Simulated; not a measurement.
# LaAg: the cost of one run

Program: an electronic-structure code. Level of theory: DFT PBEsol, scalar-relativistic, plane waves, PAW. These are calculated values, not measurements.

1 further run of the same task is left out (set aside as unsound or not needed).

**1. The structure to begin with**

Symmetry: Pm-3m, No. 221, cubic system. Conventional cell: a = 3.753 Å, b = 3.753 Å, c = 3.753 Å, α = 90.00°, β = 90.00°, γ = 90.00°. La (site symmetry m-3m) has 8 Ag at 3.25 Å as nearest neighbours. Ag (site symmetry m-3m) is surrounded by 8 La at 3.25 Å.

Coordinates:

```cif
data_structure
_symmetry_space_group_name_H-M 'P 1'
_symmetry_Int_Tables_number 1
_cell_length_a 3.7527
_cell_length_b 3.7527
_cell_length_c 3.7527
_cell_angle_alpha 90.000
_cell_angle_beta 90.000
_cell_angle_gamma 90.000
_cell_volume 52.85
loop_
_atom_site_label
_atom_site_type_symbol
_atom_site_fract_x
_atom_site_fract_y
_atom_site_fract_z
_atom_site_occupancy
La1 La 0.00000 0.00000 0.00000 1
Ag1 Ag 0.50000 0.50000 0.50000 1
```

This cell was relaxed beforehand with the same method: volume 26.42 Å³/atom, gap on the mesh none (metal).

**2. The scan**

Gamma surface: rigid slide across a plane, one fault a cell; the plane is (1 0 0) of the conventional cell, and the faces at the cut hold La and Ag.

The axes are (1) slide along a1: 12 values from 0.000 to 0.917, periodic; (2) slide along a2: 12 values from 0.000 to 0.917, periodic.

Nothing else is relaxed (rigid halves, spacing across the cut fixed). Energies count from the perfect crystal. Points are written as (first, second).

The two vectors of the plane (Å): (0.000, -3.753, 0.000); (0.000, 0.000, -3.753).

**3. Grid point (0/12, 6/12) of the map's two axes**

input.yaml

```yaml
crystal:
  lattice:
    - [0.0, -3.7527040731, 0.0]
    - [0.0, 0.0, -3.7527040731]
    - [11.2581122194, 0.0, -1.8763520366]
  atoms:
    - { symbol: La, position: [1.0, 0.8750083333, 0.2499833333] }
    - { symbol: La, position: [1.0, 0.7083416667, 0.5833166667] }
    - { symbol: La, position: [1.0, 0.541675, 0.91665] }
    - { symbol: Ag, position: [0.5, 0.4583416667, 0.0833166667] }
    - { symbol: Ag, position: [0.5, 0.291675, 0.41665] }
    - { symbol: Ag, position: [0.5, 0.1250083333, 0.7499833333] }
basis:
  ecutwfc: 420
kpoints:
  mp_grid: { grid: [12, 12, 4] }
hamiltonian:
  xc: pbesol
scf:
  occupations: { method: gaussian, width: 0.15 }
output:
  forces: true
  stress: true
  eigenvalues: true
```

Started as:

```sh
dft run input.yaml --threads 4 --pin off --max-ram 10240MiB --backend cpu --events-out ev --progress --plain --runs-dir out
```

What time and memory should one allow on 4 threads of Intel Xeon, shared host?

About 47 s, with a peak of 1.3 GiB.
